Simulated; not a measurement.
# ZnBr2: further runs on a relaxed guess

This session takes a relaxed cell of ZnBr2 and sets out to get its elastic tensor, locate the band edges and the effective masses and repeat the electronic structure at other levels of theory.

Method: DFT PBE, scalar-relativistic, plane waves, PAW, unless a step names another level.

1 further run of the same task is left out (set aside as unsound or not needed).

### Step 1. Starting point

The structure is monoclinic, space group P2_1 (No. 4). The conventional cell has a = 7.847 Å, b = 6.616 Å, c = 7.887 Å, α = 90.00°, β = 98.79°, γ = 90.00°. Zn (site symmetry 1) has 4 Br at 2.44 to 2.46 Å as nearest neighbours. Around Zn (site symmetry 1) lie 4 Br at 2.43 to 2.48 Å. Around Br (site symmetry 1) lie 2 Zn at 2.44 to 2.45 Å. Br (site symmetry 1) has 2 Zn at 2.45 Å as nearest neighbours. Around Br (site symmetry 1) lie 2 Zn at 2.46 to 2.47 Å. Br (site symmetry 1) is surrounded by 2 Zn at 2.43 to 2.48 Å.

Structure file:

```cif
data_structure
_symmetry_space_group_name_H-M 'P2_1'
_symmetry_Int_Tables_number 4
_cell_length_a 7.8472
_cell_length_b 6.6156
_cell_length_c 7.8874
_cell_angle_alpha 90.000
_cell_angle_beta 98.787
_cell_angle_gamma 90.000
_cell_volume 404.66
loop_
_atom_site_label
_atom_site_type_symbol
_atom_site_symmetry_multiplicity
_atom_site_Wyckoff_symbol
_atom_site_fract_x
_atom_site_fract_y
_atom_site_fract_z
_atom_site_occupancy
Zn1 Zn 2 a 0.95730 0.22418 0.65220 1
Zn2 Zn 2 a 0.35890 0.02207 0.05325 1
Br1 Br 2 a 0.11553 0.37694 0.44185 1
Br2 Br 2 a 0.11908 0.24635 0.94277 1
Br3 Br 2 a 0.67275 0.37129 0.66747 1
Br4 Br 2 a 0.59957 0.25891 0.15078 1
```

It is the end of an earlier relaxation with the same method, from a generated guess; it needn't be the stable form of this composition. At a tolerance of 0.02 Å it has space group P2_1 (No. 4); it has 33.72 Å³/atom, an uncorrected energy of -0.88 eV/atom over the elements and, on its mesh, gap 3.10 eV.

### Step 2. Strained cells: the elastic tensor

Input file input.yaml:

```yaml
crystal:
  lattice:
    - [7.825244039, 0.0, -0.0101499656]
    - [0.0, 6.6093131837, 0.0]
    - [-1.2115852799, 0.0, 7.7697711413]
  atoms:
    - { symbol: Zn, position: [0.956575445, 0.2237737599, 0.6520680728] }
    - { symbol: Zn, position: [0.043424555, 0.7237737599, 0.3479319272] }
    - { symbol: Zn, position: [0.3592280179, 0.0225068503, 0.054273723] }
    - { symbol: Zn, position: [0.6407719821, 0.5225068503, 0.945726277] }
    - { symbol: Br, position: [0.1156202471, 0.3754770034, 0.4413416367] }
    - { symbol: Br, position: [0.8843797529, 0.8754770034, 0.5586583633] }
    - { symbol: Br, position: [0.1187021659, 0.2476607257, 0.9439610363] }
    - { symbol: Br, position: [0.670926318, 0.37060155, 0.6658831461] }
    - { symbol: Br, position: [0.329073682, 0.87060155, 0.3341168539] }
    - { symbol: Br, position: [0.8812978341, 0.7476607257, 0.0560389637] }
    - { symbol: Br, position: [0.6008658626, 0.2597188164, 0.1514328696] }
    - { symbol: Br, position: [0.3991341374, 0.7597188164, 0.8485671304] }
basis:
  ecutwfc: 420
kpoints:
  mp_grid: { grid: [4, 4, 4] }
hamiltonian:
  xc: pbe
scf:
  occupations: { method: fixed }
output:
  forces: true
  stress: true
  eigenvalues: true
  polarization: {}
elastic:
  mode: relaxed_ion
  stencil: two_point
```

Started as:

```
> dft run input.yaml --threads 4 --pin off --max-ram 8192MiB --backend cpu --events-out ev --progress --plain --runs-dir out
```

What it wrote:

```text
Warning: RAYON_NUM_THREADS=4 ignored (pool sized by the plan → 4); use --threads N
Engine: dft, x86_64-unknown-linux-gnu
Pseudopotentials: kind: paw
Pseudopotential: Zn, paw, valence charge 12, recommended cutoff 420 eV (normal), Zn.paw
Pseudopotential: Br, paw, valence charge 7, recommended cutoff 420 eV (normal), Br.paw
Functional definition: PBE
  parameter kappa = 0.804
  parameter beta = 0.06672455060314922
  exchange = pbe_x(kappa = kappa, mu = beta*pi^2/3)
  correlation = pbe_c(beta = beta)
Crystal: 12 atoms, lattice volume = 401.767 Å³
Basis set: ecut = 420 eV, 7813 PW (Γ), exchange–correlation on 108×90×108 points (8 copies of the dense FFT grid, shifted against one another)
Bands: 64, of which v1, the nominal top of the filled ones, is band 52 counted from 1 (51 counted from 0)
Symmetry: 2 space group operations
Space group: P21 (ITA 4), of the structure as read, at distance tolerance 7.4e-5 Å
k-points: 30 of 64 (time reversal used)
Non-local potential: Zn, projectors of the file, l = 0: 2, l = 1: 2, l = 2: 3, l = 3: 1
Non-local potential: Br, projectors of the file, l = 0: 2, l = 1: 2, l = 2: 2
PAW form: soft (Blöchl's): semilocal exchange-correlation on the pseudo side does not see the compensation charge
PAW one-centre angular grid: Zn, 590 points (default); XC on 64 Gauss nodes
PAW one-centre angular grid: Br, 110 points (default); XC on 64 Gauss nodes
Initial density: superposition of atomic densities (neutral atoms: chi_scale 0, normalization atom), corrected by the library's trained network
Initial wavefunctions: pseudopotential atomic-orbital guess
Functional: x = pbe(κ = 0.804, μ = 0.2195149727645171), c = pbe(β = 0.06672455060314922)
SCF iter   1: F=—  HF=-35552.176346 eV  |F-HF|=—  |Δ(HF+E_count)|=         —  Δρ=6.03e-4  dr2=1.62e-3  ethr=1.77e-3  ⟨swp⟩=5.6  Hψ=7742  notcnv=0  defer=295
preconditioner: auto → Resta (q_TF=auto, 2.178 Å⁻¹)  ε∞=3.9  [insulator: Δε(μ)=3.090 eV  Ē_g=11.068 eV  n_scr=78 (ndim 8)  ℏωp=18.9 eV  f_vac=0.156  ε∞_Penn≈3.9]
SCF iter   2: F=—  HF=-35552.179436 eV  |F-HF|=—  |Δ(HF+E_count)|=   3.09e-3  Δρ=4.36e-4  dr2=8.87e-4  ethr=1.55e-6  ⟨swp⟩=3.1  Hψ=4926  notcnv=0  defer=300
SCF iter   3: F=—  HF=-35552.179589 eV  |F-HF|=—  |Δ(HF+E_count)|=   1.52e-4  Δρ=1.47e-4  dr2=8.20e-5  ethr=8.53e-7  ⟨swp⟩=2.0  Hψ=3037  notcnv=0  defer=300
SCF iter   4: F=—  HF=-35552.179620 eV  |F-HF|=—  |Δ(HF+E_count)|=   3.11e-5  Δρ=9.62e-5  dr2=3.58e-5  ethr=7.88e-8  ⟨swp⟩=2.0  Hψ=3238  notcnv=0  defer=296
SCF iter   5: F=—  HF=-35552.179609 eV  |F-HF|=—  |Δ(HF+E_count)|=   1.11e-5  Δρ=2.49e-5  dr2=2.47e-6  ethr=3.44e-8  ⟨swp⟩=2.0  Hψ=2991  notcnv=0  defer=263
SCF iter   6: F=—  HF=-35552.179746 eV  |F-HF|=—  |Δ(HF+E_count)|=   1.37e-4  Δρ=1.06e-5  dr2=5.56e-7  ethr=2.37e-9  ⟨swp⟩=2.0  Hψ=2747  notcnv=0  defer=246
SCF iter   7: F=—  HF=-35552.179746 eV  |F-HF|=—  |Δ(HF+E_count)|=   4.20e-7  Δρ=7.21e-6  dr2=1.63e-7  ethr=5.35e-10  ⟨swp⟩=2.0  Hψ=3000  notcnv=0  defer=246
SCF iter   8: F=—  HF=-35552.179746 eV  |F-HF|=—  |Δ(HF+E_count)|=   6.33e-8  Δρ=1.68e-6  dr2=1.29e-8  ethr=1.56e-10  ⟨swp⟩=2.0  Hψ=2917  notcnv=0  defer=246
SCF iter   9: F=—  HF=-35552.179746 eV  |F-HF|=—  |Δ(HF+E_count)|=   1.67e-8  Δρ=2.56e-7  dr2=4.75e-10  ethr=1.24e-11  ⟨swp⟩=2.6  Hψ=3156  notcnv=0  defer=246
SCF iter  10: F=—  HF=-35552.179746 eV  |F-HF|=—  |Δ(HF+E_count)|=  7.06e-10  Δρ=1.15e-7  dr2=6.13e-11  ethr=4.57e-13 (applied; sched 1.00e-12)  ⟨swp⟩=2.6  Hψ=3239  notcnv=0  defer=246
SCF iter  11: F=—  HF=-35552.179746 eV  |F-HF|=—  |Δ(HF+E_count)|=  8.73e-11  Δρ=3.10e-8  dr2=5.35e-12  ethr=5.89e-14 (applied; sched 1.00e-12)  ⟨swp⟩=3.0  Hψ=3239  notcnv=0  defer=246
SCF iter  12: F=—  HF=-35552.179746 eV  |F-HF|=—  |Δ(HF+E_count)|=  1.46e-11  Δρ=1.52e-8  dr2=7.48e-13  ethr=5.15e-15 (applied; sched 1.00e-12)  ⟨swp⟩=2.0  Hψ=3171  notcnv=0  defer=246
SCF iter  13: F=—  HF=-35552.179746 eV  |F-HF|=—  |Δ(HF+E_count)|=  1.46e-11  Δρ=4.75e-9  dr2=1.00e-13  ethr=7.19e-16 (applied; sched 1.00e-12)  ⟨swp⟩=2.0  Hψ=2858  notcnv=0  defer=246
SCF iter  14: F=-35552.179746 eV  HF=-35552.179746 eV  |F-HF|=0.00e0  |Δ(HF+E_count)|=  1.46e-11  Δρ=8.92e-10  dr2=4.52e-15  ethr=1.00e-12  ⟨swp⟩=16.2  Hψ=11452  notcnv=0
SCF 1 converged in 14 iterations: F = -35552.179746 eV  dr2 = 4.52e-15
relax step   1: F+E_penalty+E_count = -35552.17974637 eV  Δ(F+E_penalty+E_count) = +0.000e0 eV  max|allowed force component| = 1.714e-4 eV/Å  Δτ_max = 0.0000 Å  (14 SCF iters, accepted)
[... from here on, the SCF cycles and remarks between the steps are left out, and one step in 5 is shown ...]
relax step   2: F+E_penalty+E_count = -35552.17974641 eV  Δ(F+E_penalty+E_count) = -3.907e-8 eV  max|allowed force component| = 1.167e-4 eV/Å  Δτ_max = 0.0001 Å  (11 SCF iters, accepted)
relax step   1: F+E_penalty+E_count = -35552.17951061 eV  Δ(F+E_penalty+E_count) = +0.000e0 eV  max|allowed force component| = 1.925e-2 eV/Å  Δτ_max = 0.0000 Å  (14 SCF iters, accepted)
relax step   6: F+E_penalty+E_count = -35552.17968289 eV  Δ(F+E_penalty+E_count) = -2.015e-7 eV  max|allowed force component| = 3.127e-5 eV/Å  Δτ_max = 0.0002 Å  (9 SCF iters, accepted)
relax step   5: F+E_penalty+E_count = -35552.17968500 eV  Δ(F+E_penalty+E_count) = -2.079e-7 eV  max|allowed force component| = 1.405e-4 eV/Å  Δτ_max = 0.0003 Å  (10 SCF iters, accepted)
relax step   4: F+E_penalty+E_count = -35552.17964713 eV  Δ(F+E_penalty+E_count) = -1.352e-5 eV  max|allowed force component| = 4.279e-4 eV/Å  Δτ_max = 0.0042 Å  (12 SCF iters, accepted)
relax step   2: F+E_penalty+E_count = -35552.17962363 eV  Δ(F+E_penalty+E_count) = -1.300e-4 eV  max|allowed force component| = 4.829e-3 eV/Å  Δτ_max = 0.0037 Å  (11 SCF iters, accepted)
relax step   7: F+E_penalty+E_count = -35552.17965789 eV  Δ(F+E_penalty+E_count) = -1.221e-7 eV  max|allowed force component| = 2.568e-4 eV/Å  Δτ_max = 0.0010 Å  (10 SCF iters, accepted)
relax step   3: F+E_penalty+E_count = -35552.17965646 eV  Δ(F+E_penalty+E_count) = -1.154e-5 eV  max|allowed force component| = 2.375e-3 eV/Å  Δτ_max = 0.0009 Å  (10 SCF iters, accepted)
relax step   2: F+E_penalty+E_count = -35552.17964971 eV  Δ(F+E_penalty+E_count) = -1.902e-4 eV  max|allowed force component| = 4.206e-3 eV/Å  Δτ_max = 0.0047 Å  (11 SCF iters, accepted)
relax step   1: F+E_penalty+E_count = -35552.17966008 eV  Δ(F+E_penalty+E_count) = +0.000e0 eV  max|allowed force component| = 1.065e-2 eV/Å  Δτ_max = 0.0000 Å  (13 SCF iters, accepted)
relax step   1: F+E_penalty+E_count = -35552.17966008 eV  Δ(F+E_penalty+E_count) = +0.000e0 eV  max|allowed force component| = 1.065e-2 eV/Å  Δτ_max = 0.0000 Å  (12 SCF iters, accepted)
relax step   1: F+E_penalty+E_count = -35552.17966203 eV  Δ(F+E_penalty+E_count) = +0.000e0 eV  max|allowed force component| = 1.124e-2 eV/Å  Δτ_max = 0.0000 Å  (12 SCF iters, accepted)
relax step   6: F+E_penalty+E_count = -35552.17972712 eV  Δ(F+E_penalty+E_count) = -3.153e-7 eV  max|allowed force component| = 3.693e-5 eV/Å  Δτ_max = 0.0003 Å  (10 SCF iters, accepted)
relax step   5: F+E_penalty+E_count = -35552.17972482 eV  Δ(F+E_penalty+E_count) = -3.104e-8 eV  max|allowed force component| = 4.574e-4 eV/Å  Δτ_max = 0.0013 Å  (10 SCF iters, accepted)
relax step   3: F+E_penalty+E_count = -35552.17969777 eV  Δ(F+E_penalty+E_count) = -1.400e-5 eV  max|allowed force component| = 3.834e-4 eV/Å  Δτ_max = 0.0024 Å  (11 SCF iters, accepted)
relax step   3: F+E_penalty+E_count = -35552.17969777 eV  Δ(F+E_penalty+E_count) = -1.400e-5 eV  max|allowed force component| = 3.834e-4 eV/Å  Δτ_max = 0.0024 Å  (11 SCF iters, accepted)
relax step   5: F+E_penalty+E_count = -35552.17969795 eV  Δ(F+E_penalty+E_count) = -7.771e-9 eV  max|allowed force component| = 1.425e-5 eV/Å  Δτ_max = 0.0001 Å  (8 SCF iters, accepted)
[... 11 lines left out ...]
SCF 90 converged in 10 iterations: F = -35552.179698 eV  dr2 = 1.87e-15
NSCF: frozen V_eff on 37 k-points
NSCF: frozen V_eff on 32 k-points
SCF converged after 10 iterations
Free energy (F): -35552.179746 eV
Harris-Foulkes:  -35552.179746 eV  (|F-HF|=0.00e0)
Internal energy: -35552.179746 eV  (E = F + TS)
E sigma→0 (E₀):  -35552.179746 eV
Fermi energy:    0.818709 eV
--- Per-component energies (eV) ---
  E_band       = -409.697222
  E_kinetic    = 1582.835635
  E_local      = -11924.437637  (includes V_loc(G=0)·N_el)
  E_nonlocal   = 3029.977364
  E_hartree    = 4813.688716
  E_xc         = -2656.006542
  E_vxc        = -1024.850480  (∫ρ·V_xc dr)
  E_paw        = -25296.669355  (= ΣΔE_a)
  E_vpaw       = -1700.598134  (= ΣTr[D̂ρ^β])
  E_aug_tail   = -0.001395  (compensation charges beyond the density's cutoff)
  E_ewald      = -5101.566531
  E_smearing   = -0.000000  (= −TS)
  E_closure    = -0.000000  (closes the sum)
  Σ components = -35552.179746   (vs F -35552.179746, Δ=0.00e0)
--- Forces (eV/Å), atoms counted from 1 ---
  atom   1  Zn    -0.00000250     0.00000759     0.00001773
  atom   2  Zn     0.00000250     0.00000759    -0.00001773
  atom   3  Zn    -0.00001407     0.00001097     0.00000958
  atom   4  Zn     0.00001407     0.00001097    -0.00000958
  atom   5  Br     0.00001239     0.00000627    -0.00000483
  atom   6  Br    -0.00001239     0.00000627     0.00000483
  atom   7  Br    -0.00001786     0.00000614    -0.00000980
  atom   8  Br     0.00000269    -0.00001400    -0.00002401
  atom   9  Br    -0.00000269    -0.00001400     0.00002401
  atom  10  Br     0.00001786     0.00000614     0.00000980
  atom  11  Br     0.00002900    -0.00001694     0.00002933
  atom  12  Br    -0.00002900    -0.00001694    -0.00002933
  max |Σ_I F_I| component: 5.23e-8 eV/Å
--- Stress (GPa, compression-positive) ---
       -0.000461       0.000000      -0.000292
        0.000000       0.000193       0.000000
       -0.000292       0.000000       0.000419
  P = ⅓ Tr σ = 0.0001 GPa (0.001 kbar)
--- Band table (eV; the first three rows and the last of 30) ---
[... 4 lines left out ...]
--- Elastic constants: 6 strain directions × 2 members + reference (group order 2) ---
  dense FFT box of the reference and of every strained cell: 54×45×54
  strains applied: 11, 22, 33, 23, 13, 12; error gains: componentwise 1.00 (the most a stress slope's error grows in a printed constant), spectral 1.00 (1 for all six strains in a standard setting)
  reference relaxed by the batch: 4 steps; max|allowed force component| 1.71e-4 eV/Å at the deck's positions, 2.93e-5 at the last accepted step, 2.93e-5 by the solve of record
  largest displacement 4.8e-4 Å; the constants are those of the deck's cell at these positions:
  atoms:
    - { symbol: Zn, position: [0.9565769477032178, 0.2237794749907187, 0.6520665676189962] }
    - { symbol: Zn, position: [0.043423052296782304, 0.7237794749907187, 0.34793343238100377] }
    - { symbol: Zn, position: [0.35922397268179734, 0.022508560704709937, 0.05427807060270856] }
    - { symbol: Zn, position: [0.6407760273182025, 0.5225085607047099, 0.9457219293972913] }
    - { symbol: Br, position: [0.11563929372096177, 0.375494174528865, 0.44135822688889237] }
    - { symbol: Br, position: [0.8843607062790382, 0.8754941745288651, 0.5586417731111075] }
    - { symbol: Br, position: [0.11869042169336613, 0.24764933668022518, 0.9439691326307154] }
    - { symbol: Br, position: [0.6709348904885161, 0.37063179138774216, 0.6658666652122402] }
    - { symbol: Br, position: [0.3290651095114838, 0.8706317913877423, 0.3341333347877595] }
    - { symbol: Br, position: [0.8813095783066338, 0.7476493366802252, 0.05603086736928455] }
    - { symbol: Br, position: [0.6009019154208856, 0.2596753674077387, 0.15140514993427465] }
    - { symbol: Br, position: [0.39909808457911433, 0.7596753674077389, 0.8485948500657251] }
  C = ∂σ_k/∂η_j (tension-positive GPa; Voigt order 11 22 33 23 13 12):
        11.123      7.289      3.257      0.000     -1.491      0.000
         7.289     17.759      5.051      0.000     -1.877      0.000
         3.259      5.054     16.066      0.000     -1.974     -0.000
        -0.000     -0.000     -0.000      6.982     -0.000     -2.768
        -1.491     -1.878     -1.969     -0.000      4.016      0.000
         0.000      0.000     -0.000     -2.768      0.000      8.556
  reference stress σ⁰ (GPa):      0.000     -0.000     -0.000     -0.000      0.000     -0.000
  C* (energy form; C + prestress term) asymmetry max|C*_kj − C*_jk| = 5.729e-3 GPa — a small one proves nothing (zero by symmetry where the batch's group is 432, −43m or m−3m); a large one is finite-difference/SCF noise where every solve meets its electron count
  moduli (Voigt/Reuss/Hill, GPa): K = 8.46/7.18/7.82   G = 5.87/4.82/5.34   E = 13.05   ν = 0.222
  mechanically stable: yes (min eigenvalue of sym C = 3.56 GPa)
  e, the proper piezoelectric tensor (elastic.mode: relaxed_ion; C/m²; rows x y z; Voigt order 11 22 33 23 13 12):
       0.00000    0.00000    0.00000    0.03356    0.00000    0.00711
       0.02558   -0.01137   -0.01800   -0.00000   -0.03753    0.00000
       0.00000   -0.00000    0.00000    0.00856   -0.00000   -0.02691
  ±, each entry's uncertainty from the finite density of the strings (C/m²), an estimate: the size of the correction for it that the entry includes:
       0.00000    0.00000    0.00000    0.00002    0.00000    0.00123
       0.00078    0.00151    0.00026    0.00000    0.00035    0.00000
       0.00000    0.00000    0.00000    0.00002    0.00000    0.00007
  the group's symmetry takes up to 6.1e-8 C/m² out of the measured responses: error of the strings' finite density and of the mesh across them, as far as it breaks the symmetry (raise kpoints.mp_grid and any string_points); the largest step of a string from the reference is 0.004 rad
  strain η (Voigt 11):  stress-route row diagonal C_11 = 11.12 GPa, energy-path curvature d²(F+E_count+ΔE)/dδ²/Ω₀ = 11.12 GPa
         δ    σ_11 (GPa)             F (eV)   n_scf  n_hpsi   n_pw
    -2.000e-3      -0.0219      -35552.1796829      10   34367   7858   relax 6 steps, max|allowed force component| 3.13e-5 eV/Å
     2.000e-3       0.0226      -35552.1796850      10   36076   7898   relax 6 steps, max|allowed force component| 1.88e-5 eV/Å
  strain η (Voigt 22):  stress-route row diagonal C_22 = 17.76 GPa, energy-path curvature d²(F+E_count+ΔE)/dδ²/Ω₀ = 17.74 GPa
         δ    σ_22 (GPa)             F (eV)   n_scf  n_hpsi   n_pw
    -2.000e-3      -0.0357      -35552.1796492      10   35868   7857   relax 7 steps, max|allowed force component| 2.89e-5 eV/Å
     2.000e-3       0.0353      -35552.1796580      10   35632   7892   relax 9 steps, max|allowed force component| 1.35e-5 eV/Å
  strain η (Voigt 33):  stress-route row diagonal C_33 = 16.07 GPa, energy-path curvature d²(F+E_count+ΔE)/dδ²/Ω₀ = 16.09 GPa
         δ    σ_33 (GPa)             F (eV)   n_scf  n_hpsi   n_pw
    -2.000e-3      -0.0329      -35552.1796622      10   35144   7866   relax 6 steps, max|allowed force component| 1.86e-5 eV/Å
     2.000e-3       0.0314      -35552.1796663      10   35511   7896   relax 6 steps, max|allowed force component| 2.38e-5 eV/Å
  strain η (Voigt 23):  stress-route row diagonal C_44 = 6.98 GPa, energy-path curvature d²(F+E_count+ΔE)/dδ²/Ω₀ = 7.00 GPa
         δ    σ_23 (GPa)             F (eV)   n_scf  n_hpsi   n_pw
    -2.000e-3      -0.0140      -35552.1797147      10   42157   7877   relax 5 steps, max|allowed force component| 3.43e-5 eV/Å
     2.000e-3       0.0140      -35552.1797147      10   42917   7877   relax 5 steps, max|allowed force component| 3.43e-5 eV/Å
  strain η (Voigt 13):  stress-route row diagonal C_55 = 4.02 GPa, energy-path curvature d²(F+E_count+ΔE)/dδ²/Ω₀ = 4.02 GPa
         δ    σ_13 (GPa)             F (eV)   n_scf  n_hpsi   n_pw
    -2.000e-3      -0.0077      -35552.1797271      10   34524   7878   relax 6 steps, max|allowed force component| 3.69e-5 eV/Å
     2.000e-3       0.0083      -35552.1797253      10   35045   7878   relax 7 steps, max|allowed force component| 1.11e-5 eV/Å
  strain η (Voigt 12):  stress-route row diagonal C_66 = 8.56 GPa, energy-path curvature d²(F+E_count+ΔE)/dδ²/Ω₀ = 8.57 GPa
         δ    σ_12 (GPa)             F (eV)   n_scf  n_hpsi   n_pw
    -2.000e-3      -0.0171      -35552.1796980      10   42324   7874   relax 5 steps, max|allowed force component| 1.42e-5 eV/Å
     2.000e-3       0.0171      -35552.1796980      10   42711   7874   relax 5 steps, max|allowed force component| 1.43e-5 eV/Å
--- Formal polarisation (Berry phase): one branch of a lattice of values; only differences between neighbouring runs are physical ---
  axis  mesh            electronic          ionic      p = total  spread (rad)  least overlap  resolved gap  δp at fixed H ≤   (phases in cycles; p mod 1; gap in eV; gap and δp judge the states as solved, not the mesh's step, its correction or the SCF's stop)
  b1    4×4×4           0.00000000    52.00000000    52.00000000      0.000731         0.9469        3.0977           8.8e-6
  b2    4×4×4          -0.97782951    49.45922224    48.48139273      0.004165         0.9268        3.0977           1.1e-5
  b3    4×4×4           0.00000000    52.00000000    52.00000000      0.004258         0.9457        3.0977           8.7e-6
  quantum along a1:   0.01947707 e/Å² =    31.205709 µC/cm²
  quantum along a2:   0.01645060 e/Å² =    26.356766 µC/cm²
  quantum along a3:   0.01957269 e/Å² =    31.358912 µC/cm²
  P = (  0.85599362,   0.79754798,   1.00431342) e/Å² = ( 1371.452977,  1277.812739,  1609.087488) µC/cm²  (mod the quanta)
```

Wall time 10 min (4 threads of AMD EPYC 9R45 (Zen 5), shared host); peak memory 1.5 GiB.

What follows for a polycrystal (Hill averages; density 3.723 g/cm³):

| quantity | value |
| --- | --- |
| bulk modulus B | 7.8 GPa |
| shear modulus G | 5.3 GPa |
| B/G | 1.46 |
| universal anisotropy index | 1.27 |
| sound speeds v_l, v_t | 2003, 1198 m/s |
| Debye temperature Θ | 122 K |

Young's modulus by Cartesian direction:

| direction | E (GPa) |
| --- | --- |
| (1, 0, 0) | 8 |
| (0, 1, 0) | 12 |
| (0, 0, 1) | 14 |
| (1, 1, 0) | 16 |
| (1, 0, 1) | 7 |
| (0, 1, 1) | 14 |
| (1, 1, 1) | 10 |

Proper relaxed-ion piezoelectric tensor e (C/m²; columns xx yy zz yz xz xy; signs follow the cell's orientation):

```
x    0.000  0.000  0.000  0.034  0.000  0.007
y    0.026 -0.011 -0.018  0.000 -0.037  0.000
z    0.000  0.000  0.000  0.009  0.000 -0.027
```

Strain coefficients d = e·C⁻¹ (pC/N):

```
x     0.0   0.0   0.0   5.9   0.0   2.7
y     3.1  -2.4  -2.3   0.0 -10.4   0.0
z     0.0   0.0   0.0   0.0   0.0  -3.1
```

(Part 1 of 3 ends here.)
